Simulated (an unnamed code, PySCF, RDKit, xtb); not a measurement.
# GaSiSO: from the formula to a structure, part 2 of 2

Given the formula GaSiSO (odd number of electrons) and nothing else, which arrangement of the atoms is the most stable in the gas at 298.15 K, and what are its properties?

xtb, the unnamed code and PySCF; isolated molecules.

**11. c865ar at MP2/def2-TZVPP**

Contents of input.yaml:

```yaml
crystal:
  periodic: [false, false, false]
  atoms:
    - {symbol: Ga, position_ang: [0.471435, 0.295861, -1.990856]}
    - {symbol: O, position_ang: [0.985813, -0.757583, -0.410424]}
    - {symbol: S, position_ang: [-1.004548, -1.830349, -2.363224]}
    - {symbol: Si, position_ang: [0.082830, -2.107680, -0.598258]}
basis:
  gaussian: {orbitals: def2-TZVPP}
magnetization: {spin_polarized: true, initial_magnetization: 1}
total_charge: 0
correlation: {method: mp2, frozen_orbitals: {O: 1, Ga: 9, Si: 5, S: 5}}
```

Launch:

```bash
$ dft run input.yaml --threads 1 --pin off --max-ram 2610MiB --events-out events.jsonl --progress --plain --runs-dir runs
```

What it wrote, cut to the lines that bear on the results:

```text
Warning: RAYON_NUM_THREADS=1 ignored (pool sized by the plan → 1); use --threads N
Functional definition: HF
  name "HF"
[...]
1022 factors; integrals over basis functions are off by at most 1.3e-3 eV
[...]
mean field -73054.48221098 eV, -2684.7027031469 hartree, gradient 2.2e-6 eV, S^2 0.799700; 10 other end points of the search recorded, 0 dependent functions left out
20 core orbitals not correlated: weight in the atoms' cores, before any rotation towards them, 1.000 or more for the frozen orbitals, at most 0.000 for the correlated occupied ones
reference -73054.48221098 eV, -2684.7027031469 hartree; 15, 14 occupied and 128, 129 virtual orbitals, 1022 factors
second order -19.13844771 eV of doubles, -0.00000000 eV of singles
Total energy: -73073.62065869 eV, -2685.4060281279 hartree
```

Run time: 34 s. Hardware: 1 thread of Intel Xeon 6975P-C (Granite Rapids), shared host.

**12. c396a at CCSD(T)/def2-SVP**

Contents of input.yaml:

```yaml
crystal:
  periodic: [false, false, false]
  atoms:
    - {symbol: Ga, position_ang: [1.670460, -1.277127, -3.430199]}
    - {symbol: O, position_ang: [0.488376, -0.329657, -2.355648]}
    - {symbol: S, position_ang: [-0.272835, -1.314496, 0.630052]}
    - {symbol: Si, position_ang: [-0.340015, -0.115985, -0.954975]}
basis:
  gaussian:
    orbitals: def2-SVP
magnetization:
  spin_polarized: true
  initial_magnetization: 1
correlation:
  method: ccsd_t
  frozen_orbitals: {O: 1, Ga: 9, Si: 5, S: 5}
scf:
  omitted_lower_state_checks: [cluster_reference]
```

Launch:

```bash
$ dft run input.yaml --threads 1 --pin off --max-ram 2610MiB --events-out events.jsonl --progress --plain --runs-dir runs
```

What it wrote, cut to the lines that bear on the results:

```text
Warning: RAYON_NUM_THREADS=1 ignored (pool sized by the plan → 1); use --threads N
[... 2 set-up lines as earlier in the session ...]
[...]
769 factors; integrals over basis functions are off by at most 9.7e-4 eV
[...]
mean field -73038.81305707 eV, -2684.1268723616 hartree, gradient 6.1e-6 eV, S^2 0.769167; 6 other end points of the search recorded, 0 dependent functions left out
20 core orbitals not correlated: weight in the atoms' cores, before any rotation towards them, 1.000 or more for the frozen orbitals, at most 0.000 for the correlated occupied ones
reference -73038.81305707 eV, -2684.1268723616 hartree; 15, 14 occupied and 47, 48 virtual orbitals, 769 factors
second order -15.34232615 eV of doubles, -0.00000000 eV of singles
cycle   1  -14.96728500 eV  change    3.8e-1 eV  update   1.4e-1
[...]
cycle  13  -15.72177825 eV  change   -2.4e-5 eV  update   2.7e-5
perturbative correction -0.61517805 eV, -0.0226073763 hartree
Total energy: -73055.15001336 eV, -2684.7272444319 hartree
Checks for a lower state left out: cluster_reference
```

Run time: 15 s. Hardware: 1 thread of Intel Xeon 6975P-C (Granite Rapids), shared host.

**13. The ranking**

Energies in kcal/mol from c865ar; G adds the thermal terms to the CCSD(T)/def2-SVP + MP2/def2-TZVPP - MP2/def2-SVP energy. The columns left of the relaxed level are at the tight-binding geometries, except for labels with r, relaxed at the screening level.

```
 label              SMILES     spin  r2SCAN-D4/def2-SVP  B3LYP-D3(BJ)/def2-SVP  HF/def2-SVP  MP2/def2-SVP  CCSD(T)/def2-SVP + MP2/def2-TZVPP - MP2/def2-SVP    G  share at equilibrium     T1
c865ar  [O]1[Si][S][Ga]1 ‡  doublet                 0.0                    0.0          0.0           0.0                                               0.0  0.0                85.6 %  0.025
 c396a       S=[Si][O][Ga]  doublet                 5.0                    0.8        -10.6          -0.3                                               2.2  1.1                14.4 %  0.022
```

‡ marks the bonded skeleton alone, with all bonds drawn single: no Lewis structure was assigned that passes a check against the bond lengths.

Lowest found: c865ar, `[O]1[Si][S][Ga]1` ‡, a doublet of point group Cs. Bond lengths: Ga1–O2 1.968 Å, Ga1–S3 2.615 Å, O2–Si4 1.635 Å, S3–Si4 2.092 Å. Angles: Ga1–O2–Si4 101.9°, O2–Ga1–S3 80.0°, Ga1–S3–Si4 72.2°, O2–Si4–S3 105.9°.

```xyz
4

Ga    0.4714    0.2959   -1.9909
O     0.9858   -0.7576   -0.4104
S    -1.0045   -1.8303   -2.3632
Si    0.0828   -2.1077   -0.5983
```

‡ marks the bonded skeleton alone, with all bonds drawn single: no Lewis structure was assigned that passes a check against the bond lengths.

**14. Density, orbitals and dipole (PBE0/def2-TZVPD)**

Contents of input.yaml:

```yaml
basis:
  gaussian:
    orbitals: def2-TZVPD
crystal:
  periodic: [false, false, false]
  atoms:
    - symbol: Ga
      position_ang: [0.471435, 0.295861, -1.990856]
    - symbol: O
      position_ang: [0.985813, -0.757583, -0.410424]
    - symbol: S
      position_ang: [-1.004548, -1.830349, -2.363224]
    - symbol: Si
      position_ang: [0.082830, -2.107680, -0.598258]
magnetization:
  spin_polarized: true
  initial_magnetization: 1
output:
  forces: true
  orbitals: {seedname: orbitals}
hamiltonian:
  xc: {name: PBE0}
```

Launch:

```bash
$ dft run input.yaml --threads 1 --pin off --max-ram 2610MiB --events-out events.jsonl --progress --plain --runs-dir runs
```

What it wrote, cut to the lines that bear on the results:

```text
Warning: RAYON_NUM_THREADS=1 ignored (pool sized by the plan → 1); use --threads N
Functional definition: PBE0
  name "PBE0"
[...]
1219 factors; their error is unknown
[...]
mean field -73125.31819034 eV, -2687.3058773741 hartree, gradient 3.8e-5 eV, S^2 0.760098; 0 other end points of the search recorded, 0 dependent functions left out
[...]
reference -73125.31822746 eV, -2687.3058787381 hartree; 35, 34 occupied and 148, 149 virtual orbitals, 1219 factors
Total energy: -73125.31822746 eV, -2687.3058787381 hartree
Atom 0 at     0.471435     0.295861    -1.990856 Å, force    -0.147417    -0.529042     0.218767 eV/Å
Atom 1 at     0.985813    -0.757583    -0.410424 Å, force    -0.498995    -0.652586    -0.179270 eV/Å
Atom 2 at    -1.004548    -1.830349    -2.363224 Å, force     0.376747     0.118329     0.438227 eV/Å
Atom 3 at     0.082830    -2.107680    -0.598258 Å, force     0.269665     1.063299    -0.477724 eV/Å
Dipole moment:     0.093581     0.162457     0.001276 e Å
```

It took 14 s on 1 thread of Intel Xeon 6975P-C (Granite Rapids), shared host; peak memory 0.63 GiB.

**15. Frequencies after a tight-binding relaxation (GFN2-xTB)**

Contents of start.xyz:

```xyz
4
c865ar
Ga     0.471435     0.295861    -1.990856
O      0.985813    -0.757583    -0.410424
S     -1.004548    -1.830349    -2.363224
Si     0.082830    -2.107680    -0.598258
```

Launch:

```bash
$ xtb start.xyz --gfn 2 --ohess tight --uhf 1
```

What it wrote, cut to the lines that bear on the results:

```text
* xtb version 6.7.1
[...]
          :  # basis functions                  34          :
[...]
          :  # electrons                        19          :
[...]
          :  Hamiltonian                  GFN2-xTB          :
[...]
          :  net charge                          0          :
          :  unpaired electrons                  1          :
[...]
   *** convergence criteria satisfied after 16 iterations ***
[...]
   *** GEOMETRY OPTIMIZATION CONVERGED AFTER 10 ITERATIONS ***
[...]
   *** convergence criteria satisfied after 3 iterations ***
[...]
         ::                     SUMMARY                     ::
         :::::::::::::::::::::::::::::::::::::::::::::::::::::
         :: total energy             -10.337647219217 Eh    ::
         :: gradient norm              0.000084168165 Eh/a0 ::
         :: HOMO-LUMO gap              2.475117658769 eV    ::
         ::.................................................::
         :: SCC energy               -10.372859048673 Eh    ::
         :: -> isotropic ES            0.050951327412 Eh    ::
         :: -> anisotropic ES          0.003228337240 Eh    ::
         :: -> anisotropic XC         -0.001058957542 Eh    ::
         :: -> dispersion             -0.003783110670 Eh    ::
         :: repulsion energy           0.035211829456 Eh    ::
         :: add. restraining           0.000000000000 Eh    ::
         :: total charge               0.000000000007 e     ::
         :::::::::::::::::::::::::::::::::::::::::::::::::::::
[...]
        10        1.0000           -0.3402043              -9.2574 (HOMO)
        11                         -0.2492456              -6.7823 (LUMO)
[...]
     #   Z          covCN         q      C6AA      α(0)
     1  31 Ga       1.692     0.373   211.285    32.727
     2   8 O        1.468    -0.470    22.436     6.385
     3  16 S        1.375    -0.434   159.238    21.294
     4  14 Si       2.148     0.530   177.520    28.432
[...]
molecular dipole:
                 x           y           z       tot (Debye)
 q only:        0.458       0.462       0.276
   full:        0.678       0.638       0.445       2.624
molecular quadrupole (traceless):
[...]
          | TOTAL ENERGY              -10.337647219213 Eh   |
          | TOTAL ENTHALPY            -10.325932865086 Eh   |
          | TOTAL FREE ENERGY         -10.363403793444 Eh   |
          | GRADIENT NORM               0.000084441611 Eh/α |
[...]
```

**16. Electronic excitations (TD-PBE0/def2-SVPD)**

Contents of input.py:

```python
from pyscf import gto, dft, tdscf

molecule = gto.Mole()
molecule.atom = '''
Ga       0.471435       0.295861      -1.990856
O        0.985813      -0.757583      -0.410424
S       -1.004548      -1.830349      -2.363224
Si       0.082830      -2.107680      -0.598258
'''
molecule.verbose = 3
molecule.spin = 1
molecule.basis = 'def2-svpd'
molecule.max_memory = 1860
molecule.build()

myscf = dft.UKS(molecule)
myscf.xc = 'pbe0'
myscf = myscf.density_fit(auxbasis='def2-universal-jkfit')
myscf.grids.level = 2
myscf.max_cycle = 100
myscf.kernel()
if not myscf.converged:
    myscf = myscf.newton().run(myscf.mo_coeff, myscf.mo_occ)

etot = myscf.e_tot
print('E = %.10f Eh' % etot)

td = myscf.TDA()
td.nstates = 5
td.kernel()
td.analyze()
roots = td.e * 27.211386
osc = td.oscillator_strength()
print('state   eV      nm      f')
for i, (w, f) in enumerate(zip(roots, osc), 1):
    print('%3d %9.4f %8.1f %9.5f' % (i, w, 1239.842 / w, f))
```

Launch:

```bash
$ OMP_NUM_THREADS=1 python input.py
```

What it wrote:

```text
WARN: HOMO -0.218614196640733 >= LUMO -0.218614196640733

converged SCF energy = -2686.73687042806  <S^2> = 0.75928979  2S+1 = 2.0092683
E = -2686.7368704281 Eh
Excitation energies (eV)
[1.74256378 1.83487288 2.79951356 2.94936049 3.29347766]

** Excitation energies and oscillator strengths **
state   eV      nm      f
  1    1.7426    711.5   0.05634
  2    1.8349    675.7   0.00016
  3    2.7995    442.9   0.08344
  4    2.9494    420.4   0.01242
  5    3.2935    376.5   0.00271
```

The roots found:

```
excited state  energy (eV)  strength
            1        1.743    0.0563
            2        1.835    0.0002
            3        2.800    0.0834
            4        2.949    0.0124
            5        3.293    0.0027
```

**17. The cation at the same geometry (PBE0/def2-TZVPD)**

Contents of input.yaml:

```yaml
crystal:
  periodic: [false, false, false]
  atoms:
    - {symbol: Ga, position_ang: [0.471435, 0.295861, -1.990856]}
    - {symbol: O, position_ang: [0.985813, -0.757583, -0.410424]}
    - {symbol: S, position_ang: [-1.004548, -1.830349, -2.363224]}
    - {symbol: Si, position_ang: [0.082830, -2.107680, -0.598258]}
basis:
  gaussian: {orbitals: def2-TZVPD}
total_charge: 1
hamiltonian: {xc: {name: PBE0}}
```

Launch:

```bash
$ dft run input.yaml --threads 1 --pin off --max-ram 2610MiB --events-out events.jsonl --progress --plain --runs-dir runs
```

What it wrote:

```text
Warning: RAYON_NUM_THREADS=1 ignored (pool sized by the plan → 1); use --threads N
[... 2 set-up lines as earlier in the session ...]
  parameter a = 0.25
  parameter kappa = 0.804
  parameter beta = 0.06672455060314922
  exchange = (1 - a)*pbe_x(kappa = kappa, mu = beta*pi^2/3) + a*exact_x
  correlation = pbe_c(beta = beta)
1219 factors; their error is unknown
mean field evaluation 1: about -73095.4964 eV, gradient 1.0e2 eV
mean field evaluation 2: about -72889.0815 eV, gradient 2.2e2 eV
mean field evaluation 4: about -73108.6222 eV, gradient 4.9e1 eV
mean field evaluation 8: about -73116.5132 eV, gradient 6.9e-1 eV
mean field evaluation 16: about -73116.7210 eV, gradient 3.0e-4 eV
mean field -73116.72104102 eV, -2686.9899379638 hartree, gradient 1.8e-5 eV, S^2 0.000000; 0 other end points of the search recorded, 0 dependent functions left out
reference -73116.72107618 eV, -2686.9899392559 hartree; 34, 34 occupied and 149, 149 virtual orbitals, 1219 factors
Total energy: -73116.72107618 eV, -2686.9899392559 hartree
```

Run time: 6.6 s. Hardware: 1 thread of Intel Xeon 6975P-C (Granite Rapids), shared host.

Difference from the parent: 8.60 eV. Only this spin of the product was run; a higher spin can lie lower.

**18. The anion at the same geometry (PBE0/def2-TZVPD)**

Changes to input.yaml since step 17:

```diff
@@ -9,3 +9,4 @@
   gaussian: {orbitals: def2-TZVPD}
-total_charge: 1
+total_charge: -1
 hamiltonian: {xc: {name: PBE0}}
+scf: {lower_state_search: "off"}
```

Launch:

```bash
$ dft run input.yaml --threads 1 --pin off --max-ram 2610MiB --events-out events.jsonl --progress --plain --runs-dir runs
```

What it wrote, cut to the lines that bear on the results:

```text
Warning: RAYON_NUM_THREADS=1 ignored (pool sized by the plan → 1); use --threads N
[... 2 set-up lines as earlier in the session ...]
[...]
1219 factors; their error is unknown
[...]
mean field -73127.82444382 eV, -2687.3979804907 hartree, gradient 6.9e-6 eV, S^2 0.000000; 0 other end points of the search recorded, 0 dependent functions left out
reference -73127.82447495 eV, -2687.3979816347 hartree; 35, 35 occupied and 148, 148 virtual orbitals, 1219 factors
Total energy: -73127.82447495 eV, -2687.3979816347 hartree
Checks for a lower state left out: stability, starts, cluster_reference, orbital_swaps, neighbouring_geometries, increment
```

Wall time 3.3 s (1 thread of Intel Xeon 6975P-C (Granite Rapids), shared host).

Parent less the species with the added electron: 2.51 eV.

**19. The quartet at the same geometry (PBE0/def2-TZVPD)**

Contents of input.yaml:

```yaml
crystal:
  periodic: [false, false, false]
  atoms:
    - symbol: Ga
      position_ang: [0.471435, 0.295861, -1.990856]
    - symbol: O
      position_ang: [0.985813, -0.757583, -0.410424]
    - symbol: S
      position_ang: [-1.004548, -1.830349, -2.363224]
    - symbol: Si
      position_ang: [0.082830, -2.107680, -0.598258]
basis:
  gaussian:
    orbitals: def2-TZVPD
magnetization:
  spin_polarized: true
  initial_magnetization: 3
hamiltonian:
  xc: pbe0
```

Launch:

```bash
$ dft run input.yaml --threads 1 --pin off --max-ram 2610MiB --events-out events.jsonl --progress --plain --runs-dir runs
```

What it wrote, cut to the lines that bear on the results:

```text
Warning: RAYON_NUM_THREADS=1 ignored (pool sized by the plan → 1); use --threads N
[... 7 set-up lines as earlier in the session ...]
1219 factors; their error is unknown
mean field evaluation 1: about -73112.6989 eV, gradient 4.8e1 eV
mean field evaluation 2: about -72975.8167 eV, gradient 1.5e2 eV
mean field evaluation 4: about -73119.1156 eV, gradient 2.3e1 eV
mean field evaluation 8: about -73122.0355 eV, gradient 5.1e-1 eV
mean field evaluation 16: about -73122.2500 eV, gradient 1.7e-2 eV
mean field evaluation 32: about -73122.2157 eV, gradient 1.3e0 eV
mean field -73122.25006678 eV, -2687.1931259127 hartree, gradient 1.4e-5 eV, S^2 3.767674; 4 other end points of the search recorded, 0 dependent functions left out
reference -73122.25010309 eV, -2687.1931272471 hartree; 36, 33 occupied and 147, 150 virtual orbitals, 1219 factors
Total energy: -73122.25010309 eV, -2687.1931272471 hartree
```

Wall time 25 s (1 thread of Intel Xeon 6975P-C (Granite Rapids), shared host); peak memory 0.64 GiB.

It lies 3.07 eV above the doublet.

**20. Stability of the SCF solution (PBE0/def2-SVP)**

Contents of calc.py:

```python
from pyscf import gto, dft

mol = gto.M(
    atom='''
Ga   0.471435   0.295861  -1.990856
O    0.985813  -0.757583  -0.410424
S   -1.004548  -1.830349  -2.363224
Si   0.082830  -2.107680  -0.598258
''',
    verbose=3,
    spin=1,
    max_memory=1860,
    basis='def2-svp',
)

ks = dft.UKS(mol)
ks.xc = 'pbe0'
ks = ks.density_fit(auxbasis='def2-universal-jkfit')
ks.max_cycle = 100
ks.grids.level = 3
ks.kernel()
if not ks.converged:
    ks = ks.newton().run(ks.mo_coeff, ks.mo_occ)

e_tot = ks.e_tot
print(f'total energy: {e_tot:.8f} hartree')
mo_i, mo_e, stable_i, stable_e = ks.stability(internal=True, external=True, return_status=True)
print('stable: internal', stable_i, 'external', stable_e)
```

Launch:

```bash
$ OMP_NUM_THREADS=1 python calc.py
```

What it wrote:

```text
WARN: HOMO -0.218328530537487 >= LUMO -0.218328530537487

converged SCF energy = -2686.72035215352  <S^2> = 0.75852307  2S+1 = 2.008505
total energy: -2686.72035215 hartree
<class 'pyscf.df.df_jk.DFUKS'> wavefunction is stable in the internal stability analysis
<class 'pyscf.df.df_jk.DFUKS'> wavefunction is stable in the real -> complex stability analysis
<class 'pyscf.df.df_jk.DFUKS'> wavefunction has an UHF/UKS -> GHF/GKS instability
stable: internal True external False
```

The stability test raises a flag; for an open shell a flag towards a general spinor solution can be the free rotation of the spin.

**21. Results**

What follows sums up all 2 parts.

| quantity | value |
| --- | --- |
| lowest structure found | [O]1[Si][S][Ga]1 ‡, doublet, Cs |
| next finalist | S=[Si][O][Ga], doublet, 1.1 kcal/mol higher in G |
| share at equilibrium, among the finalists | 85.6 % |
| funnel | 45 starts, 14 minima at GFN2-xTB, 4 screening runs, 3 rescued, 3 relaxed, 2 ranked |
| harmonic wavenumbers, lowest and highest (B3LYP-D3(BJ)/def2-SVP) | 55 and 882 cm⁻¹ |
| rotational constants, same geometry | 0.1607, 0.08357, 0.05498 cm⁻¹ |
| dipole moment (PBE0/def2-TZVPD) | 0.90 D |
| HOMO energy (highest over α and β) (PBE0/def2-TZVPD) | -6.65 eV |
| LUMO energy (lowest over α and β) (PBE0/def2-TZVPD) | -4.23 eV |
| lowest excitation (TD-PBE0/def2-SVPD) | 1.74 eV (f = 0.056) |
| strongest of the states computed, same level | 2.80 eV (f = 0.083) |
| vertical ionisation energy (to the singlet cation) | 8.60 eV |
| vertical electron affinity | 2.51 eV |
| vertical quartet less doublet | +3.07 eV |

In words: The lowest structure found is `[O]1[Si][S][Ga]1` ‡. Its margin of 1.1 kcal/mol is inside the likely error of CCSD(T)/def2-SVP + MP2/def2-TZVPP - MP2/def2-SVP with harmonic terms (about 1.5 kcal/mol), so the order of the first two is not settled. r2SCAN-D4/def2-SVP and B3LYP-D3(BJ)/def2-SVP already put its bonding pattern lowest among the structures in one piece; HF/def2-SVP and MP2/def2-SVP favour the doublet S=[Si][O][Ga]. 2 minima inside the window were never screened. The stability test raises a flag; for an open shell a flag towards a general spinor solution can be the free rotation of the spin. The search is not exhaustive (a finite list of starts, one conformer a finalist), so a lower isomer can't be ruled out.

‡ marks the bonded skeleton alone, with all bonds drawn single: no Lewis structure was assigned that passes a check against the bond lengths.
